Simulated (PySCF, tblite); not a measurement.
# C₇H₁₀BBr: geometry, infrared bands and NMR shifts

Aim: predict the infrared bands and NMR shifts of C₇H₁₀BBr (`CC#C[C@H]1CCCB1Br`).

Computed with tblite 0.8.0 and PySCF 2.14.0, with density-fitted response routines of our own, on a single molecule in the gas phase. Atoms are numbered from 0 throughout.

## Step 1: The molecule as given

19 atoms, charge 0, multiplicity 1; geometry from: force field or distance geometry start.

Bonds of the start (Å): C0–C1 1.48, C1–C2 1.19, C2–C3 1.48, C3–C4 1.54, C4–C5 1.52, C5–C6 1.53, C6–B7 1.58, B7–Br8 2.00, B7–C3 1.58, C0–H9 1.11, C0–H10 1.11, C0–H11 1.10, C3–H12 1.09, C4–H13 1.12, C4–H14 1.10, C5–H15 1.13, C5–H16 1.10, C6–H17 1.11, C6–H18 1.12.

## Step 2: Geometry optimisation with GFN2-xTB

Job settings and geometry (Å):

```
{"job": {"kind": "relax", "xc": "GFN2-xTB", "basis": "xTB"}, "charge": 0, "multiplicity": 1}
C      3.505400     0.856500     0.618800
C      2.162400     0.645500     0.040600
C      1.080000     0.457000    -0.414800
C     -0.265300     0.246100    -0.997700
C     -0.709300    -1.219000    -0.819600
C     -1.519100    -1.309200     0.469100
C     -2.204000     0.039700     0.671600
B     -1.326300     1.057600    -0.155400
Br    -2.190200     2.670800    -0.954700
H      3.833300    -0.066900     1.133000
H      3.449800     1.688400     1.351900
H      4.204600     1.115900    -0.189200
H     -0.274500     0.540900    -2.048300
H     -1.365800    -1.492000    -1.681700
H      0.145600    -1.918500    -0.815300
H     -0.821700    -1.499100     1.331700
H     -2.254100    -2.132200     0.427400
H     -3.240000     0.005100     0.270000
H     -2.220700     0.322700     1.755000
```

Launch:

```
$ OMP_NUM_THREADS=1 python probes_run.py task.json out
```

This one command runs all jobs of the session in turn.

Output:

```text
step      E/eV     max force
  0    -690.07251    2.308
  1    -690.16985    4.575
  2    -690.33368    1.299
  3    -690.39453    0.727
  4    -690.42360    0.495
  5    -690.43836    0.341
  6    -690.45329    0.318
  7    -690.46336    0.338
  8    -690.47566    0.382
  9    -690.48550    0.259
 10    -690.49325    0.176
 11    -690.49949    0.212
 12    -690.50643    0.239
 13    -690.51392    0.225
 14    -690.52032    0.177
 15    -690.52453    0.153
 16    -690.52770    0.151
 17    -690.53089    0.150
 18    -690.53400    0.128
 19    -690.53678    0.126
 20    -690.53936    0.131
 21    -690.54216    0.137
 22    -690.54561    0.149
 23    -690.54961    0.168
 24    -690.55329    0.126
 25    -690.55622    0.124
 26    -690.55908    0.143
 27    -690.56265    0.161
 28    -690.56655    0.175
 29    -690.56987    0.130
 30    -690.57247    0.174
 31    -690.57498    0.171
 32    -690.57791    0.151
 33    -690.58077    0.135
 34    -690.58289    0.089
 35    -690.58447    0.116
 36    -690.58596    0.109
 37    -690.58761    0.128
 38    -690.58930    0.100
 39    -690.59066    0.074
 40    -690.59146    0.069
 41    -690.59244    0.078
 42    -690.59316    0.071
 43    -690.59370    0.053
 44    -690.59410    0.043
 45    -690.59449    0.048
 46    -690.59490    0.056
 47    -690.59529    0.062
 48    -690.59560    0.045
 49    -690.59579    0.029
 50    -690.59590    0.020
 51    -690.59597    0.019
 52    -690.59602    0.017
 53    -690.59608    0.020
 54    -690.59614    0.021
 55    -690.59619    0.015
 56    -690.59623    0.013
 57    -690.59626    0.015
 58    -690.59629    0.018
 59    -690.59635    0.022
 60    -690.59643    0.024
 61    -690.59653    0.022
 62    -690.59662    0.024
 63    -690.59670    0.025
 64    -690.59677    0.019
 65    -690.59683    0.016
 66    -690.59686    0.013
 67    -690.59689    0.012
 68    -690.59692    0.012
 69    -690.59694    0.013
 70    -690.59696    0.011
 71    -690.59698    0.008
```

Hardware: 1 thread of Intel Xeon at 2.50GHz, shared host.

Step by step: (not every step is listed)

| step | energy from step 0 (eV) | largest force (eV/Å) |
| --- | --- | --- |
| 0 | 0.0000 | 2.3078 |
| 1 | -0.0973 | 4.5752 |
| 2 | -0.2612 | 1.2991 |
| 3 | -0.3220 | 0.7267 |
| 4 | -0.3511 | 0.4951 |
| 5 | -0.3659 | 0.3409 |
| 6 | -0.3808 | 0.3181 |
| 7 | -0.3909 | 0.3376 |
| 8 | -0.4031 | 0.3820 |
| 13 | -0.4414 | 0.2253 |
| 18 | -0.4615 | 0.1281 |
| 23 | -0.4771 | 0.1682 |
| 28 | -0.4940 | 0.1749 |
| 33 | -0.5083 | 0.1348 |
| 38 | -0.5168 | 0.0996 |
| 43 | -0.5212 | 0.0535 |
| 48 | -0.5231 | 0.0447 |
| 53 | -0.5236 | 0.0204 |
| 58 | -0.5238 | 0.0179 |
| 63 | -0.5242 | 0.0249 |
| 66 | -0.5244 | 0.0127 |
| 67 | -0.5244 | 0.0117 |
| 68 | -0.5244 | 0.0118 |
| 69 | -0.5244 | 0.0135 |
| 70 | -0.5245 | 0.0114 |
| 71 | -0.5245 | 0.0081 |

Close pairs (by a distance rule), those that changed most:

| bond | before (Å) | after (Å) | change (Å) |
| --- | --- | --- | --- |
| B7–Br8 | 1.997 | 1.865 | -0.132 |
| C5–H15 | 1.125 | 1.092 | -0.034 |
| C0–C1 | 1.477 | 1.447 | -0.030 |
| C6–H18 | 1.120 | 1.092 | -0.028 |
| C4–H13 | 1.117 | 1.092 | -0.025 |
| C2–C3 | 1.481 | 1.459 | -0.023 |
| C0–H10 | 1.110 | 1.090 | -0.020 |
| C0–H9 | 1.107 | 1.090 | -0.017 |

The end geometry stands in the next job.

## Step 3: Vibrational analysis with GFN2-xTB

Job settings and geometry (Å):

```
{"job": {"kind": "ir", "xc": "GFN2-xTB", "basis": "xTB"}, "charge": 0, "multiplicity": 1}
C      3.326865     0.884557     0.644137
C      2.039928     0.636062     0.031442
C      0.993456     0.415767    -0.510941
C     -0.305393     0.168516    -1.127019
C     -0.759559    -1.287035    -0.875872
C     -1.388340    -1.276341     0.519824
C     -2.178870     0.042804     0.605535
B     -1.363988     1.034134    -0.311603
Br    -1.572632     2.885079    -0.405925
H      3.671008    -0.007404     1.167614
H      3.248126     1.705292     1.357100
H      4.058078     1.149983    -0.119196
H     -0.208510     0.378572    -2.197826
H     -1.512915    -1.558029    -1.618922
H      0.067883    -1.992827    -0.947128
H     -0.593502    -1.267444     1.268227
H     -2.012190    -2.152493     0.694194
H     -3.178676    -0.105525     0.180065
H     -2.340574     0.355585     1.638834
```

Output:

```text
mode    cm-1     km/mol
  1     -28.3      0.02
  2      40.7      0.94
  3      56.2      1.28
  4     117.7      2.11
  5     182.7      1.43
  6     207.9      3.34
  7     239.8      9.65
  8     267.0      1.36
  9     299.2      1.32
 10     299.3      0.41
 11     386.7     22.82
 12     440.5      1.99
 13     578.9     19.89
 14     708.0     29.02
 15     715.9     11.73
 16     786.7     32.68
 17     874.0      6.91
 18     931.2     15.18
 19     970.2     39.41
 20     978.0     20.03
 21     995.1     33.14
 22    1024.5      4.21
 23    1026.3      8.90
 24    1070.6     62.47
 25    1086.6     23.23
 26    1098.0     10.76
 27    1132.8     63.35
 28    1168.9      3.56
 29    1190.8     22.98
 30    1223.1     10.46
 31    1254.1     37.04
 32    1271.4     31.15
 33    1309.3      1.75
 34    1324.9      0.91
 35    1392.3      3.24
 36    1451.8     14.85
 37    1457.4      4.20
 38    1458.7      4.20
 39    1484.3      0.77
 40    1496.7      1.16
 41    2405.4      4.29
 42    2918.6     33.26
 43    2920.9     17.51
 44    2968.0     17.78
 45    2980.6     32.54
 46    2986.6     78.77
 47    2998.9     21.01
 48    2999.2     34.06
 49    3000.3     21.17
 50    3004.5     58.68
 51    3008.6     31.14
```

Hardware: 1 thread of Intel Xeon at 2.50GHz, shared host.

The strongest bands and the atoms that carry them (share of the mass-weighted mode):

```
cm⁻¹  km/mol                         atoms
 970    39.4     B7 33 %, C5 12 %, C4 12 %
1071    62.5             B7 33 %, H12 13 %
1133    63.4    C3 26 %, H12 20 %, C4 12 %
1254    37.0             C3 34 %, H12 15 %
2919    33.3                      H12 92 %
2987    78.8  H15 49 %, H18 22 %, H13 12 %
2999    34.1             H10 55 %, H9 22 %
3004    58.7            H16 44 %, H14 38 %
```

## Step 4: Nuclear shieldings: PBE0/pcSseg-1

The job, as its differences from that of step 3:

```diff
@@ -1,2 +1,2 @@
-{"job": {"kind": "ir", "xc": "GFN2-xTB", "basis": "xTB"}, "charge": 0, "multiplicity": 1}
+{"job": {"kind": "nmr", "xc": "PBE0", "basis": "pcSseg-1"}, "charge": 0, "multiplicity": 1}
 C      3.326865     0.884557     0.644137
```

Method: GIAO PBE0/pcSseg-1 NMR shielding, non-relativistic, gas phase.

Output:

```text
coarse grid: 73496 points
cycle   1  E = -2870.7128270021  dE =  3.192e-02  |g| = 8.216e-01  |ddm| = 4.508e+00
cycle   2  E = -2870.7135064105  dE = -6.794e-04  |g| = 5.868e-01  |ddm| = 1.205e+00
cycle   3  E = -2870.7721062479  dE = -5.860e-02  |g| = 1.599e-01  |ddm| = 7.666e-01
cycle   4  E = -2870.7776825310  dE = -5.576e-03  |g| = 5.854e-02  |ddm| = 2.105e-01
cycle   5  E = -2870.7784532427  dE = -7.707e-04  |g| = 2.209e-02  |ddm| = 6.375e-02
cycle   6  E = -2870.7785661075  dE = -1.129e-04  |g| = 4.987e-03  |ddm| = 2.021e-02
cycle   7  E = -2870.7785724631  dE = -6.356e-06  |g| = 1.017e-03  |ddm| = 6.010e-03
final grid: 156464 points
cycle   8  E = -2870.7786344307  dE =  1.250e-07  |g| = 1.295e-03  |ddm| = 3.730e-03
cycle   9  E = -2870.7786339344  dE =  4.963e-07  |g| = 1.918e-03  |ddm| = 3.355e-03
cycle  10  E = -2870.7786348247  dE = -8.903e-07  |g| = 3.509e-04  |ddm| = 1.931e-03
cycle  11  E = -2870.7786348556  dE = -3.081e-08  |g| = 3.587e-05  |ddm| = 3.101e-04
cycle  12  E = -2870.7786348559  dE = -3.588e-10  |g| = 7.184e-06  |ddm| = 4.668e-05
converged SCF energy = -2870.7786348559

GIAO shielding tensors (ppm)
atom      isotropic    diamagn.    paramagn.     s11        s22        s33       span
  0 C      181.951     253.956     -72.006    174.046    174.706    197.099     23.053
  1 C      101.064     269.830    -168.766     13.562     23.980    265.648    252.086
  2 C      103.392     262.953    -159.561      2.067     34.030    274.079    272.011
  3 C      153.307     252.269     -98.962    145.112    153.755    161.052     15.940
  4 C      147.771     247.735     -99.965    123.918    156.727    162.667     38.749
  5 C      158.482     247.923     -89.441    133.077    169.162    173.206     40.130
  6 C      153.119     252.802     -99.683    141.305    146.936    171.117     29.811
  7 B       16.307     187.064    -170.757    -35.243     -3.923     88.087    123.330
  8 Br    2229.378    3124.344    -894.966   1585.249   2251.620   2851.266   1266.017
  9 H       29.760      30.206      -0.446     24.233     28.225     36.821     12.588
 10 H       29.779      29.713       0.065     24.183     28.638     36.514     12.331
 11 H       29.719      27.160       2.559     24.380     27.728     37.049     12.669
 12 H       29.015      29.841      -0.826     25.050     27.670     34.327      9.277
 13 H       29.930      31.143      -1.212     25.211     27.995     36.585     11.374
 14 H       29.579      31.018      -1.439     25.196     27.930     35.611     10.415
 15 H       29.653      31.848      -2.195     26.028     28.024     34.908      8.879
 16 H       29.782      29.913      -0.130     24.564     27.632     37.151     12.588
 17 H       30.492      29.010       1.482     25.102     29.809     36.567     11.464
 18 H       29.869      29.972      -0.104     25.380     29.351     34.875      9.495
```

It took 2.9 min on 1 thread of Intel Xeon at 2.50GHz, shared host; peak memory 1 GiB.

Shifts follow as δ = σ(reference) − σ, with reference shieldings (ppm) from runs at the same level and on the same kind of geometry: 1H TMS 31.72, 13C TMS 186.9, 11B BF3·OEt2 100.1, 79Br HBr 2622. The references are single molecules in the gas phase. Atoms listed in one row are averaged.

| atoms | environment | σ (ppm) | δ (ppm) | δ scaled to CDCl3 |
| --- | --- | --- | --- | --- |
| C1 | alkyne carbon | 101.1 | 85.9 | 81.9 |
| C2 | alkyne carbon | 103.4 | 83.5 | 79.6 |
| C4 | sp3 CH2 in a ring | 147.8 | 39.2 | 36.3 |
| C6 | sp3 CH2 bonded to B | 153.1 | 33.8 | 31.1 |
| C3 | propargylic sp3 CH bonded to B | 153.3 | 33.6 | 30.9 |
| C5 | sp3 CH2 in a ring | 158.5 | 28.4 | 25.8 |
| C0 | propargylic methyl carbon | 182.0 | 5.0 | 2.9 |
| H12 | hydrogen on a propargylic sp3 CH bonded to B | 29.02 | 2.70 | 2.65 |
| H14 | hydrogen on an sp3 CH2 in a ring | 29.58 | 2.14 | 2.12 |
| H15 | hydrogen on an sp3 CH2 in a ring | 29.65 | 2.06 | 2.05 |
| H9, H10, H11 | hydrogen on a propargylic methyl carbon | 29.75 | 1.96 | 1.96 |
| H16 | hydrogen on an sp3 CH2 in a ring | 29.78 | 1.93 | 1.93 |
| H18 | hydrogen on an sp3 CH2 bonded to B | 29.87 | 1.85 | 1.85 |
| H13 | hydrogen on an sp3 CH2 in a ring | 29.93 | 1.79 | 1.79 |
| H17 | hydrogen on an sp3 CH2 bonded to B | 30.49 | 1.22 | 1.26 |
| B7 | boron bonded to 2 C, Br, in a 5-membered ring | 16.3 | 83.8 | – |
| Br8 | bromine bonded to B | 2229 | 393 | – |

The scaled column applies a straight-line fit of computed shieldings to shifts measured in CDCl3, with any fitted terms for Cl, Br or S neighbours (root-mean-square error 0.16 ppm for H, 1.9 ppm for C).

Charges from the same density, by scheme (e):

```csv
atoms,Mulliken,IAO,Hirshfeld,ESP fit
C0,-0.19,-0.43,-0.10,-0.58
C1,-0.41,-0.06,-0.06,0.24
C2,0.11,-0.07,-0.06,-0.44
C3,-0.45,-0.27,-0.09,0.19
C4,-0.15,-0.24,-0.07,-0.09
C5,-0.21,-0.25,-0.07,0.08
C6,-0.44,-0.41,-0.15,-0.16
B7,0.59,0.18,0.17,0.07
Br8,-0.22,0.02,-0.04,-0.09
```

Mayer bond orders: C0–C1 1.24, C1–C2 2.60, C2–C3 1.03, C3–C4 1.02, C4–C5 1.02, C5–C6 1.03, C6–B7 1.01, B7–Br8 1.16, B7–C3 0.90.

Ring of atoms C3, C4, C5, C6, B7: NICS(0) -0.4, NICS(1) -3.1, NICS(1)zz -2.5 ppm (means of both faces).

Orbitals, density, ELF and potential are computed afterwards from the orbital file.

Frontier orbitals at PBE0/pcSseg-1, with the share of their density that lies nearest to each atom:

```csv
orbital,energy (eV),lies on
HOMO,-6.99,"C1, C2 about 30 % each; Br8 9 %; C3 8 %"
LUMO,-1.12,B7 56 %; Br8 13 %; H17 6 %
```

ELF in a plane through or near 6 of the atoms.

Ten even steps from '0' (0.00) to '9' (1.00):
```
0000000000000000000000000000
0000000000000011100000000000
0000000000001345542000000000
0000000000015776885200000000
0000000000037833287400000000
0000000000016823374100000000
0000000000001378851000000000
0000000013420042021021000000
0000562036875387242375000000
0005998466843868310143000000
0006999466865768520000000000
0000674125774044265100000000
0000000002430198365100000000
0000000000000799721000000000
0000000000000799500000000000
0000000000000044000000000000
0000000000000000000000000000
0000000000000000000000000000
0000000000000000000000000000
0000000000000000000000000000
```
The map spans 13.6 Å across and 11.5 Å up, centred on the molecule. Atoms in the plane (x, y in Å): C2 (-1.0, 0.1), C4 (1.2, -1.1), B7 (1.1, 1.3), Br8 (0.8, 3.2), H11 (-4.2, 0.0), H14 (0.6, -2.0).

log10 of the density (e/Å³) in the same plane.

Ten even steps from '0' (-4.0) to '9' (2.8):
```
0000000000000011100000000000
0000000000001223221000000000
0000000000012344432200000000
0000000000123455543210000000
0000000000234579654310000000
0000000001234567654321000000
0000111122233455553321000000
0001222233333455554332100000
0012344444555555554433100000
0013455555666565544333100000
0013455555665555554322100000
0012344444454456754421000000
0001222333333456654321000000
0000111122223455543321000000
0000000000112344432210000000
0000000000001223221000000000
0000000000000000000000000000
0000000000000000000000000000
0000000000000000000000000000
0000000000000000000000000000
```
The map spans 13.6 Å across and 11.5 Å up, centred on the molecule. Atoms in the plane (x, y in Å): C2 (-1.0, 0.1), C4 (1.2, -1.1), B7 (1.1, 1.3), Br8 (0.8, 3.2), H11 (-4.2, 0.0), H14 (0.6, -2.0).

On the surface of density 0.002 e/bohr³ the electrostatic potential runs from -0.89 V near C2 to 0.87 V near B7.

## Step 5: What came out

| quantity | value |
| --- | --- |
| strongest single infrared mode (GFN2-xTB) | 2987 cm⁻¹, 79 km/mol |
| zero-point energy (GFN2-xTB) | 94.6 kcal/mol |
| 13C shifts against TMS (PBE0/pcSseg-1) | 85.9, 83.5, 39.2, 33.8, 33.6, 28.4, 5.0 ppm |
| 1H shifts against TMS (PBE0/pcSseg-1, means over atoms taken as alike) | 2.70, 2.14, 2.06, 1.96, 1.93, 1.85, 1.79, 1.22 ppm |
| 11B shifts against BF3·OEt2 (PBE0/pcSseg-1) | 83.8 ppm |
| 79Br shifts against HBr (PBE0/pcSseg-1) | 393 ppm |
| surface potential, least and greatest | -0.89 V and 0.87 V |

What this shows: Over 71 steps the energy fell by 0.524 eV; of the close pairs, B7–Br8 changed most, 1.997 to 1.865 Å. The lowest mode is imaginary (28i cm⁻¹), so the xTB geometry is not a minimum. The strongest single mode, at 2987 cm⁻¹, moves mainly H15 and H18. Unscaled tight-binding wavenumbers are off by several per cent, some by more. Its intensities can rank the bands wrongly. At PBE0/pcSseg-1: The largest span, 1266 ppm, is at Br8, where the paramagnetic term is -895 ppm. By nearest atom (PBE0/pcSseg-1), the HOMO sits on C1, C2 about 30 % each; Br8 9 % and the LUMO on B7 56 %; Br8 13 %. Spin-orbit coupling is left out, which matters for shieldings and couplings at and beside the heavy atoms.
